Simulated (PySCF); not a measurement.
# VBr4 (-2): ligand-field states, part 2 of 3

PySCF 2.14.0. Atoms count from 0. The steps go on from the part before.

## Step 5: Ligand-field states: state-averaged CASSCF (angle to the S4 axis at 60°) in water

What the job is given:

```
{"job": {"kind": "lf", "basis": {"metal": "x2c-TZVPall", "ligand": "x2c-SVPall"}, "nevpt": true, "solvent": "water", "reuse": true}, "charge": -2, "metal": "V", "open_shell": "d3"}
V      0.000000     0.000000     0.000000
Br     1.549302     1.549302     1.265000
Br    -1.549302    -1.549302     1.265000
Br    -1.549302     1.549302    -1.265000
Br     1.549302    -1.549302    -1.265000
```

With the program's defaults for keys left out, this is: state-averaged CASSCF of the metal d shell, SC-NEVPT2 on the averaged canonical orbitals, state-interaction spin-orbit coupling.

What it wrote:

```text
basis functions 176, electrons 165, active (3e, 5o)
start from the orbitals of the previous structure
stage 1: DIIS on the effective Fock matrix, level shift 0.30
cycle   1  E = -11362.6710748976  dE = -1.136e+04  max|g| = 3.337e+00
cycle   2  E = -11364.3940519869  dE = -1.723e+00  max|g| = 4.251e-01
cycle   3  E = -11364.5728940675  dE = -1.788e-01  max|g| = 1.502e-01
cycle   4  E = -11364.6030626929  dE = -3.017e-02  max|g| = 9.901e-02
cycle   5  E = -11364.6184156393  dE = -1.535e-02  max|g| = 5.018e-02
cycle   6  E = -11364.6220047918  dE = -3.589e-03  max|g| = 3.679e-02
cycle   7  E = -11364.6232482804  dE = -1.243e-03  max|g| = 2.362e-02
cycle   8  E = -11364.6236871622  dE = -4.389e-04  max|g| = 1.356e-02
cycle   9  E = -11364.6238295167  dE = -1.424e-04  max|g| = 7.485e-03
cycle  10  E = -11364.6238762151  dE = -4.670e-05  max|g| = 3.992e-03
...
cycle  30  E = -11364.6238966768  dE = -1.419e-10  max|g| = 3.177e-05
cycle  31  E = -11364.6238966769  dE = -1.055e-10  max|g| = 3.086e-05
cycle  32  E = -11364.6238966769  dE = -5.821e-11  max|g| = 3.061e-05
cycle  33  E = -11364.6238966770  dE = -7.640e-11  max|g| = 2.937e-05
cycle  34  E = -11364.6238966771  dE = -5.275e-11  max|g| = 2.838e-05
cycle  35  E = -11364.6238966772  dE = -1.801e-10  max|g| = 2.247e-05
cycle  36  E = -11364.6238966776  dE = -3.110e-10  max|g| = 1.768e-05
cycle  37  E = -11364.6238966776  dE = -8.913e-11  max|g| = 1.638e-05
cycle  38  E = -11364.6238966777  dE = -4.911e-11  max|g| = 1.461e-05
cycle  39  E = -11364.6238966777  dE = -4.366e-11  max|g| = 1.192e-05
cycle  40  E = -11364.6238966778  dE = -5.275e-11  max|g| = 9.977e-06
converged average energy = -11364.6238966778

 mult deg   label        CASSCF/cm-1   NEVPT2/cm-1
   4   2   4E                  0.0           0.0
   4   1   4A2              1396.5        1598.0
   4   1   4B2              1933.2        2210.9
   4   2   4E               3516.4        3978.6
   4   1   4B1              5863.1        6656.8
   2   1   2B1             12913.7       10837.5
   2   1   2A1             13264.3       11267.6
   4   1   4A2             14171.6       11681.1
   2   2   2E              14272.9       12689.6
   2   2   2E              14618.9       12986.3
   2   1   2B2             15008.1       13575.5
   4   2   4E              16187.6       13938.3
   2   1   2A1             15536.6       14172.2
   2   1   2A2             15534.9       14190.1
   2   2   2E              18531.1       16169.8
   2   1   2A2             18888.7       17235.3
   2   1   2A2             19399.3       17657.6
   2   1   2B2             19562.8       17810.5
   2   1   2B1             19836.5       17956.1
   2   2   2E              19885.2       18574.0
   2   2   2E              20211.3       18691.4
   2   1   2B2             22142.6       19298.9
   2   2   2E              21527.4       19616.6
   2   1   2B1             22214.1       19995.1
   2   1   2A1             21262.9       20171.2
   2   1   2A2             21786.1       20351.1
   2   1   2A1             22984.5       20370.0
   2   2   2E              23830.2       21808.2
   2   1   2A2             32628.4       28163.7
   2   2   2E              32827.2       28295.5
   2   1   2B1             33089.0       28569.6
   2   1   2B2             33139.2       28636.3
   2   2   2E              33484.1       29064.3
   2   1   2A1             49710.9       41257.1
   2   2   2E              50422.9       42182.5
   2   1   2B2             51523.7       43215.4
   2   1   2B1             52071.4       43878.3

spin-orbit levels / cm-1
      0.00  x2  4E 1.00
     60.00  x2  4E 1.00
    116.39  x2  4E 0.99
    175.00  x2  4E 1.00
   1688.45  x2  4A2 0.99
   1692.58  x2  4A2 1.00
   2307.65  x2  4B2 1.00
   2319.39  x2  4B2 0.99
   4057.95  x2  4E 0.99
   4075.64  x2  4E 1.00
   4078.03  x2  4E 1.00
   4095.74  x2  4E 1.00
   6763.72  x2  4B1 1.00
   6767.48  x2  4B1 0.99
  10929.65  x2  2B1 1.00
  11352.58  x2  2A1 0.98
  11768.28  x2  4A2 1.00
  11778.50  x2  4A2 0.99
  12757.32  x2  2E 0.98
  12795.75  x2  2E 0.97
  13043.77  x2  2E 0.97
  13140.39  x2  2E 0.98
  13693.22  x2  2B2 0.97
  13967.26  x2  4E 0.98
  14009.72  x2  4E 0.99
  14049.57  x2  4E 1.00
  14094.12  x2  4E 1.00
  14239.58  x2  2A1 0.61 2A2 0.37
  14316.65  x2  2A2 0.62 2A1 0.37
  16269.46  x2  2E 0.99
```

Wall time 57 s (1 thread of Arm Neoverse N1, shared host); peak memory 0.55 GiB.

From this job:

```
             quantity     value
spin-orbit constant ζ  135 cm⁻¹
```

Powder susceptibility:

```
T (K)  χT (cm³ K/mol)  μ(eff)
    2           0.345    1.66
   20           0.610    2.21
  100           1.348    3.28
  300           1.863    3.86
```

## Step 6: Ligand-field states: state-averaged CASSCF (angle to the S4 axis at 65°) in water

What the job is given:

```
{"job": {"kind": "lf", "basis": {"metal": "x2c-TZVPall", "ligand": "x2c-SVPall"}, "nevpt": true, "solvent": "water", "reuse": true}, "charge": -2, "metal": "V", "open_shell": "d3"}
V      0.000000     0.000000     0.000000
Br     1.621367     1.621367     1.069224
Br    -1.621367    -1.621367     1.069224
Br    -1.621367     1.621367    -1.069224
Br     1.621367    -1.621367    -1.069224
```

Level: state-averaged CASSCF of the metal d shell, SC-NEVPT2 on the averaged canonical orbitals, state-interaction spin-orbit coupling.

What it wrote:

```text
basis functions 176, electrons 165, active (3e, 5o)
start from the orbitals of the previous structure
stage 1: DIIS on the effective Fock matrix, level shift 0.30
cycle   1  E = -11363.9887275651  dE = -1.136e+04  max|g| = 1.379e+00
cycle   2  E = -11364.5494397095  dE = -5.607e-01  max|g| = 2.072e-01
cycle   3  E = -11364.6046659888  dE = -5.523e-02  max|g| = 7.878e-02
cycle   4  E = -11364.6141795725  dE = -9.514e-03  max|g| = 3.900e-02
cycle   5  E = -11364.6173605718  dE = -3.181e-03  max|g| = 2.260e-02
cycle   6  E = -11364.6179266189  dE = -5.660e-04  max|g| = 1.546e-02
cycle   7  E = -11364.6182486512  dE = -3.220e-04  max|g| = 1.023e-02
cycle   8  E = -11364.6183780801  dE = -1.294e-04  max|g| = 5.871e-03
cycle   9  E = -11364.6184297959  dE = -5.172e-05  max|g| = 3.473e-03
cycle  10  E = -11364.6184406532  dE = -1.086e-05  max|g| = 2.251e-03
...
cycle  34  E = -11364.6184509758  dE = -3.582e-09  max|g| = 1.442e-04
cycle  35  E = -11364.6184509777  dE = -1.881e-09  max|g| = 1.313e-04
cycle  36  E = -11364.6184509795  dE = -1.832e-09  max|g| = 1.184e-04
cycle  37  E = -11364.6184509825  dE = -3.025e-09  max|g| = 1.098e-04
cycle  38  E = -11364.6184509873  dE = -4.813e-09  max|g| = 9.375e-05
cycle  39  E = -11364.6184509902  dE = -2.896e-09  max|g| = 8.774e-05
cycle  40  E = -11364.6184509922  dE = -1.957e-09  max|g| = 6.838e-05
stage 2: quasi-Newton rotations from the point of smallest gradient
cycle  42  E = -11364.6184509980  dE = -5.866e-09  max|g| = 2.049e-05
cycle  43  E = -11364.6184509986  dE = -5.439e-10  max|g| = 1.497e-05
cycle  44  E = -11364.6184509987  dE = -1.110e-10  max|g| = 1.335e-06
converged average energy = -11364.6184509987

 mult deg   label        CASSCF/cm-1   NEVPT2/cm-1
   4   2   4E                  0.0           0.0
   4   1   4B2              1466.1        1829.8
   4   1   4A2              2599.1        2913.0
   4   2   4E               4675.7        5357.2
   4   1   4B1              6570.8        7640.0
   2   1   2B1             13061.9       10930.9
   4   1   4A2             13764.4       11372.5
   2   1   2A1             13807.8       11949.7
   2   2   2E              14217.9       12601.2
   2   2   2E              14843.5       13254.3
   2   1   2A1             15539.5       14095.0
   2   1   2B2             15401.4       14125.6
   2   1   2A2             16333.4       15130.5
   4   2   4E              17601.4       15663.7
   2   2   2E              18606.0       16184.6
   2   1   2B1             19413.6       17275.8
   2   1   2A2             18737.2       17296.9
   2   2   2E              19750.9       18487.3
   2   1   2B2             20058.1       18493.0
   2   1   2A2             20229.6       18613.0
   2   1   2B2             21896.1       18886.0
   2   2   2E              21193.2       19730.5
   2   2   2E              22125.1       20437.9
   2   1   2B1             22749.5       20965.0
   2   1   2A1             22254.9       21196.0
   2   1   2A2             22711.5       21462.1
   2   1   2A1             24938.0       22941.8
   2   2   2E              25804.8       24241.0
   2   1   2A2             33178.6       28920.5
   2   2   2E              33464.5       29135.7
   2   1   2B1             33587.1       29164.5
   2   1   2B2             34026.3       29875.6
   2   2   2E              34685.6       30569.1
   2   1   2A1             49417.6       41112.3
   2   2   2E              50953.0       43067.7
   2   1   2B2             53148.0       45089.4
   2   1   2B1             54487.0       46846.0

spin-orbit levels / cm-1
      0.00  x2  4E 0.99
     63.27  x2  4E 1.00
    123.44  x2  4E 1.00
    186.79  x2  4E 1.00
   1934.25  x2  4B2 1.00
   1946.37  x2  4B2 0.99
   3006.42  x2  4A2 0.99
   3011.26  x2  4A2 1.00
   5436.79  x2  4E 0.99
   5457.39  x2  4E 1.00
   5460.14  x2  4E 1.00
   5478.23  x2  4E 1.00
   7751.52  x2  4B1 1.00
   7758.12  x2  4B1 0.99
  11028.75  x2  2B1 1.00
  11466.15  x2  4A2 1.00
  11467.29  x2  4A2 0.99
  12045.51  x2  2A1 0.98
  12681.53  x2  2E 0.99
  12712.16  x2  2E 0.99
  13321.34  x2  2E 0.99
  13411.19  x2  2E 0.98
  14191.75  x2  2A1 0.99
  14246.12  x2  2B2 0.99
  15234.17  x2  2A2 1.00
  15699.40  x2  4E 0.99
  15725.14  x2  4E 0.97 2E 0.03
  15758.11  x2  4E 0.95 2E 0.05
  15820.84  x2  4E 1.00
  16286.24  x2  2E 0.93 4E 0.05
```

Run time: 61 s. Hardware: 1 thread of Arm Neoverse N1, shared host; peak memory 0.55 GiB.

Key values:

```
             quantity     value
spin-orbit constant ζ  136 cm⁻¹
```

Powder susceptibility:

```
T (K)  χT (cm³ K/mol)  μ(eff)
    2           0.351    1.67
   20           0.597    2.18
  100           1.319    3.25
  300           1.850    3.85
```

## Step 7: Ligand-field states: state-averaged CASSCF (angle to the S4 axis at 72°) in water

What the job is given:

```
{"job": {"kind": "lf", "basis": {"metal": "x2c-TZVPall", "ligand": "x2c-SVPall"}, "nevpt": true, "solvent": "water", "reuse": true}, "charge": -2, "metal": "V", "open_shell": "d3"}
V      0.000000     0.000000     0.000000
Br     1.701421     1.701421     0.781813
Br    -1.701421    -1.701421     0.781813
Br    -1.701421     1.701421    -0.781813
Br     1.701421    -1.701421    -0.781813
```

With the program's defaults for keys left out, this is: state-averaged CASSCF of the metal d shell, SC-NEVPT2 on the averaged canonical orbitals, state-interaction spin-orbit coupling.

What it wrote:

```text
basis functions 176, electrons 165, active (3e, 5o)
start from the orbitals of the previous structure
stage 1: DIIS on the effective Fock matrix, level shift 0.30
cycle   1  E = -11363.4199770428  dE = -1.136e+04  max|g| = 1.629e+00
cycle   2  E = -11364.4770177701  dE = -1.057e+00  max|g| = 3.641e-01
cycle   3  E = -11364.5811701276  dE = -1.042e-01  max|g| = 1.146e-01
cycle   4  E = -11364.5979194826  dE = -1.675e-02  max|g| = 5.669e-02
cycle   5  E = -11364.6051020102  dE = -7.183e-03  max|g| = 3.169e-02
cycle   6  E = -11364.6065966688  dE = -1.495e-03  max|g| = 2.320e-02
cycle   7  E = -11364.6071537740  dE = -5.571e-04  max|g| = 1.561e-02
cycle   8  E = -11364.6073758996  dE = -2.221e-04  max|g| = 9.245e-03
cycle   9  E = -11364.6074647729  dE = -8.887e-05  max|g| = 5.597e-03
cycle  10  E = -11364.6074876781  dE = -2.291e-05  max|g| = 3.119e-03
...
cycle  32  E = -11364.6074999690  dE = -4.054e-08  max|g| = 8.202e-05
cycle  33  E = -11364.6074999742  dE = -5.230e-09  max|g| = 9.232e-05
cycle  34  E = -11364.6074999770  dE = -2.807e-09  max|g| = 8.418e-05
cycle  35  E = -11364.6074999785  dE = -1.522e-09  max|g| = 7.227e-05
cycle  36  E = -11364.6074999794  dE = -8.367e-10  max|g| = 6.342e-05
cycle  37  E = -11364.6074999799  dE = -5.566e-10  max|g| = 5.475e-05
cycle  38  E = -11364.6074999805  dE = -5.457e-10  max|g| = 4.949e-05
cycle  39  E = -11364.6074999810  dE = -5.257e-10  max|g| = 3.401e-05
cycle  40  E = -11364.6074999813  dE = -2.601e-10  max|g| = 2.555e-05
stage 2: quasi-Newton rotations from the point of smallest gradient
cycle  42  E = -11364.6074999816  dE = -3.529e-10  max|g| = 5.190e-06
converged average energy = -11364.6074999816

 mult deg   label        CASSCF/cm-1   NEVPT2/cm-1
   4   2   4E                  0.0           0.0
   4   1   4B2               877.1        1441.7
   4   1   4A2              3633.1        3817.8
   4   2   4E               6402.4        7468.8
   4   1   4B1              7748.9        9347.4
   2   1   2B1             13199.4       10925.6
   4   1   4A2             14073.8       12188.7
   2   2   2E              14070.7       12380.1
   2   1   2A1             14318.9       12745.4
   2   2   2E              15042.7       13570.1
   2   1   2A1             15560.9       14010.4
   2   1   2B2             15539.2       14450.9
   2   1   2A2             16386.7       15258.7
   2   2   2E              18511.2       16243.0
   2   1   2B1             18708.2       16356.0
   2   1   2A2             18440.2       16952.2
   2   2   2E              19071.8       17446.4
   4   2   4E              19754.7       18389.1
   2   1   2B2             21704.8       18659.8
   2   1   2B2             20848.7       19437.4
   2   1   2A2             22134.4       21064.7
   2   2   2E              22658.4       21432.0
   2   1   2B1             23675.3       22454.3
   2   1   2A1             23421.8       22512.8
   2   2   2E              23666.0       22561.0
   2   1   2A2             24527.3       23780.0
   2   1   2A1             28323.6       27094.7
   2   2   2E              28564.2       27462.4
   2   1   2B1             34205.5       29917.4
   2   1   2A2             34425.7       30648.6
   2   2   2E              34655.2       30723.6
   2   1   2B2             35590.4       32054.4
   2   2   2E              36616.8       33079.6
   2   1   2A1             49484.5       41638.0
   2   2   2E              52291.1       45248.6
   2   1   2B2             55743.4       48216.2
   2   1   2B1             58639.0       52083.8

spin-orbit levels / cm-1
      0.00  x2  4E 0.99
     67.56  x2  4E 0.99
    132.15  x2  4E 0.99
    202.51  x2  4E 1.00
   1557.32  x2  4B2 0.99
   1570.68  x2  4B2 0.99
   3924.13  x2  4A2 1.00
   3925.05  x2  4A2 1.00
   7543.67  x2  4E 0.99
   7569.47  x2  4E 1.00
   7578.24  x2  4E 0.99
   7601.57  x2  4E 1.00
   9467.15  x2  4B1 0.99
   9476.71  x2  4B1 0.99
  11032.19  x2  2B1 1.00
  12288.32  x2  4A2 0.99
  12291.66  x2  4A2 0.99
  12475.07  x2  2E 0.99
  12498.57  x2  2E 0.98
  12840.69  x2  2A1 0.97
  13647.45  x2  2E 0.98
  13735.80  x2  2E 0.97
  14120.62  x2  2A1 0.99
  14580.05  x2  2B2 0.98
  15374.56  x2  2A2 0.99
  16191.79  x2  2E 0.69 2B1 0.30
  16391.07  x2  2E 0.99
  16593.81  x2  2B1 0.70 2E 0.30
  17067.24  x2  2A2 0.99
  17548.44  x2  2E 1.00
```

Run time: 58 s. Hardware: 1 thread of Arm Neoverse N1, shared host; peak memory 0.55 GiB.

Key values:

```
             quantity     value
spin-orbit constant ζ  137 cm⁻¹
```

Powder susceptibility:

```
T (K)  χT (cm³ K/mol)  μ(eff)
    2           0.366    1.71
   20           0.585    2.16
  100           1.270    3.19
  300           1.825    3.82
```

(Continued in part 3 of 3.)
